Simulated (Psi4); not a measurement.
**SiHSBr (SMILES S[Si]Br) at MP3/def2-SVPD**

Aim: the vertical electron affinity of SiHSBr at MP3/def2-SVPD, from 2 runs. 

The calculation is run with Psi4 1.11.

1 further run of the same task is left out (set aside as unsound or not needed).

**1. The molecule**

SiHSBr: 4 atoms, total charge 0, spin state singlet. SMILES: `S[Si]Br`. The coordinates come from a PBE0-D4/def2-TZVP relaxation.

Bond lengths: S1–Si2 2.132 Å, Si2–Br3 2.258 Å, S1–H4 1.347 Å. Angles: S1–Si2–Br3 97.0°, Si2–S1–H4 93.1°.

**2. A single-point energy at MP3/def2-SVPD**

The input, calc.inp:

```
memory 1600 MB

molecule {
  S     -0.100100     0.958900    -0.584700
  Si    -0.298800    -0.908900     0.423800
  Br     1.856500    -1.105400     1.067300
  H     -1.402100     0.995100    -0.926700
  symmetry c1
  no_reorient
  no_com
}

set {
  puream true
  e_convergence 1e-09
  d_convergence 1e-08
  scf_type pk
  num_frozen_docc 19
  mp_type conv
}

E, wfn = energy('mp3/def2-SVPD', return_wfn=True)
print_variables()
```

Started as:

```sh
$ psi4 -n 1 calc.inp calc.out
```

calc.out:

```text
[...]
  Running in c1 symmetry.
[...]
  Nuclear repulsion =  273.940462620798257
[...]
  Multiplicity = 1
[...]
  Nalpha       = 33
  Nbeta        = 33
[...]
    Number of basis functions: 100
[...]
   @RHF iter   1: -3258.75670923174948   -1.86652e+00   1.09369e-02 DIIS/ADIIS
[...]
   @RHF iter  12: -3258.98716551615962   -3.18323e-12   7.77274e-09 DIIS
[...]
    Orbital Energies [Eh]
    ---------------------
    Doubly Occupied:
       1A   -489.977414     2A    -91.951252     3A    -68.838579
       4A    -65.145214     5A    -58.516807     6A    -58.516186
       7A    -58.515925     8A     -9.836152     9A     -8.984998
      10A     -7.450401    11A     -7.445725    12A     -7.444566
      13A     -6.672244    14A     -6.671373    15A     -6.669951
      16A     -6.202897    17A     -4.307954    18A     -4.307800
      19A     -4.306611    20A     -3.192147    21A     -3.190539
      22A     -3.189214    23A     -3.184604    24A     -3.184528
      25A     -1.028181    26A     -0.985172    27A     -0.650972
      28A     -0.555558    29A     -0.487151    30A     -0.449389
      31A     -0.434337    32A     -0.402719    33A     -0.353166
[...]
  @RHF Final Energy: -3258.98716551615962
   => Energetics <=
    Nuclear Repulsion Energy =            273.9404626207982574
    One-Electron Energy =               -5079.7558024925438076
    Two-Electron Energy =                1546.8281743555862704
    Total Energy =                      -3258.9871655161596209
[...]
 Multipole Moments:
 ------------------------------------------------------------------------------------
     Multipole            Electronic (a.u.)      Nuclear  (a.u.)        Total (a.u.)
 ------------------------------------------------------------------------------------
 L = 1.  Multiply by 2.5417464519 to convert [e a0] to [Debye]
 Dipole X            :       -109.9642617          109.2084066           -0.7558550
 Dipole Y            :         66.3487976          -66.2842225            0.0645751
 Dipole Z            :        -62.5970258           62.3738123           -0.2232135
 Magnitude           :                                                    0.7907661
[...]
	SCS-MP2 Total Energy (a.u.)        : -3259.42647340374106
	SOS-MP2 Total Energy (a.u.)        : -3259.41573728871026
[...]
	SOS-PI-MP2 Total Energy (a.u.)     : -3259.44870434813720
[...]
	MP2 Total Energy (a.u.)            : -3259.44794563380310
[...]
	SCS-MP3 Total Energy (a.u.)        : -3259.43211951928379
[...]
	MP3 Total Energy (a.u.)            : -3259.47053009597403
[...]
```

It took 9 s on 1 thread of AMD EPYC 9R45 (Zen 5), shared host; peak memory 0.74 GiB.

**3. The doublet anion, same level**

The input, brhssi.inp:

```
memory 1600 MB

molecule {
  -1 2
  S     -0.18916159     1.81205838    -1.10492287
  Si    -0.56465017    -1.71757207     0.80086593
  Br     3.50827655    -2.08890326     2.01690469
  H     -2.64958500     1.88046647    -1.75120920
  units au
  symmetry c1
}

set {
  basis           def2-SVPD
  reference       uhf
  puream          true
  e_convergence   1e-09
  d_convergence   1e-08
  scf_type        pk
  num_frozen_docc 19
  maxiter         200
  mp_type         conv
}

E, wfn = energy('mp3', return_wfn=True)
```

Started as:

```sh
$ psi4 -n 1 brhssi.inp brhssi.out
```

brhssi.out:

```text
[...]
  Running in c1 symmetry.
[...]
  Nuclear repulsion =  273.940462640565215
[...]
  Multiplicity = 2
[...]
  Nalpha       = 34
  Nbeta        = 33
[...]
    Number of basis functions: 100
[...]
   @UHF iter   1: -3258.75596161764770   -1.86577e+00   1.10175e-02 ADIIS/DIIS
[...]
   @UHF iter  17: -3259.00454120268660   -5.45697e-12   5.45390e-09 DIIS
[...]
   @S^2 Observed:                7.833409679E-01
[...]
    Orbital Energies [Eh]
    ---------------------
    Alpha Occupied:
       1A   -489.781306     2A    -91.744060     3A    -68.569794
       4A    -64.949289     5A    -58.320797     6A    -58.320467
       7A    -58.320205     8A     -9.640472     9A     -8.778775
      10A     -7.254287    11A     -7.250329    12A     -7.249847
      13A     -6.466423    14A     -6.465172    15A     -6.464902
      16A     -5.939639    17A     -4.052658    18A     -4.045368
      19A     -4.043268    20A     -2.995814    21A     -2.994215
      22A     -2.993942    23A     -2.989619    24A     -2.989619
      25A     -0.832992    26A     -0.788084    27A     -0.458774
      28A     -0.362611    29A     -0.288813    30A     -0.274076
      31A     -0.245198    32A     -0.223911    33A     -0.152233
      34A     -0.051589
[...]
  @UHF Final Energy: -3259.00454120268660
   => Energetics <=
    Nuclear Repulsion Energy =            273.9404626405652152
    One-Electron Energy =               -5093.5280997096433566
    Two-Electron Energy =                1560.5830958663923411
    Total Energy =                      -3259.0045412026861413
  UHF NO Occupations:
  HONO-2 :   32  A 1.9991201
  HONO-1 :   33  A 1.9846840
[...]
 Multipole Moments:
 ------------------------------------------------------------------------------------
     Multipole            Electronic (a.u.)      Nuclear  (a.u.)        Total (a.u.)
 ------------------------------------------------------------------------------------
 L = 1.  Multiply by 2.5417464519 to convert [e a0] to [Debye]
 Dipole X            :         10.7754155           -9.8637007            0.9117148
 Dipole Y            :         -5.8912283            5.9439806            0.0527523
 Dipole Z            :          5.9965908           -5.8013129            0.1952779
 Magnitude           :                                                    0.9338844
[...]
	SCS-MP2 Total Energy (a.u.)        : -3259.44615786945542
	SOS-MP2 Total Energy (a.u.)        : -3259.43415148701388
[...]
	SOS-PI-MP2 Total Energy (a.u.)     : -3259.46719843196206
[...]
	MP2 Total Energy (a.u.)            : -3259.47017063433896
[...]
	SCS-MP3 Total Energy (a.u.)        : -3259.45186576246851
[...]
	MP3 Total Energy (a.u.)            : -3259.49300220639043
[...]
```

It took 17 s on 1 thread of AMD EPYC 9R45 (Zen 5), shared host; peak memory 0.74 GiB.

**4. What came out**

At MP3/def2-SVPD, 19 core orbitals frozen:

| quantity | value |
| --- | --- |
| singlet SiHSBr: total energy | -3259.47053 Eh |
| singlet SiHSBr: HOMO energy (Hartree–Fock orbitals) | -9.61 eV |
| singlet SiHSBr: LUMO energy (Hartree–Fock orbitals) | 0.42 eV |
| singlet SiHSBr: HOMO–LUMO gap (Hartree–Fock orbitals) | 10.03 eV |
| singlet SiHSBr: correlation energy (19 core orbitals frozen) | -483.4 mEh |
| doublet anion: total energy | -3259.49300 Eh |
| doublet anion: HOMO energy (Hartree–Fock orbitals) (highest over α and β) | -1.40 eV |
| doublet anion: LUMO energy (Hartree–Fock orbitals) (lowest over α and β) | 5.43 eV |
| doublet anion: correlation energy (19 core orbitals frozen) | -488.5 mEh |
| doublet anion: ⟨S²⟩ of the reference determinant | 0.783 |
| vertical electron affinity (to the doublet anion) | 0.611 eV |

**Reading.** At fixed nuclei the extra electron is bound by 0.61 eV (14.1 kcal/mol).
